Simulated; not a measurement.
# The series with 17 electrons, Cl to Ts¹⁰⁰⁺

The task here is to estimate one member of a computed series from the others.

Program: a radial shooting solver on a logarithmic mesh, Libxc functionals. Level of theory: scalar-relativistic Kohn-Sham, r2SCAN, spin-polarised, spherical densities, finite nucleus; open shells are filled with parallel spins first. These are calculated values, not measurements, unless marked.

**Starting point**

- electrons: 17
- ions: Cl, Ti⁵⁺, Co¹⁰⁺, Ge¹⁵⁺, Rb²⁰⁺, Mo²⁵⁺, Ag³⁰⁺, Te³⁵⁺, La⁴⁰⁺, Sm⁴⁵⁺, Ho⁵⁰⁺, Hf⁵⁵⁺, Ir⁶⁰⁺, Pb⁶⁵⁺, Fr⁷⁰⁺, U⁷⁵⁺, Bk⁸⁰⁺, No⁸⁵⁺, Bh⁹⁰⁺, Cn⁹⁵⁺, Ts¹⁰⁰⁺
- configuration: [Ne] 3s2 3p5

The outer shells:

[Ne] 3s2 3p5
```
[Ne] core
3s [↑↓]
3p [↑↓][↑↓][↑ ]
```

The first run:

Input:

```text
Z 17
configuration [Ne] 3s2 3p5
relativity scalar-relativistic
functional r2scan,r2scan
spin polarised
nucleus finite rms 3.3654 fm
c 137.035999084
```

Steps of the session up to this table: Cl.

One of the session's tables, all rows but one given; the rest of the session is left out.

It belongs to the step «Cl». From the orbitals of this run (lengths in bohr):

| level | <r> | outermost maximum (interpolated) | 90 % within | nodes |
| --- | --- | --- | --- | --- |
| 2s up | ? | ? | ? | ? |
| 2s down | 0.4425 | 0.361 | 0.691 | 1 |
| 2p up | 0.4062 | 0.302 | 0.674 | 0 |
| 2p down | 0.4063 | 0.302 | 0.674 | 0 |
| 3s up | 1.540 | 1.28 | 2.34 | 2 |
| 3s down | 1.551 | 1.29 | 2.36 | 2 |
| 3p up | 1.820 | 1.43 | 2.87 | 1 |
| 3p down | 1.857 | 1.44 | 2.95 | 1 |

Q: Estimate the row for 2s up from the others.

The run gave: <r>: 0.4424; outermost maximum (interpolated): 0.361; 90 % within: 0.691; nodes: 1. In the column «<r>» it lies between 2p down (0.4063) and 2s down (0.4425).

Cost: 21 timed runs behind this needed 0.12 to 0.18 s of wall time each (median 0.14 s), on one thread (processor not recorded).
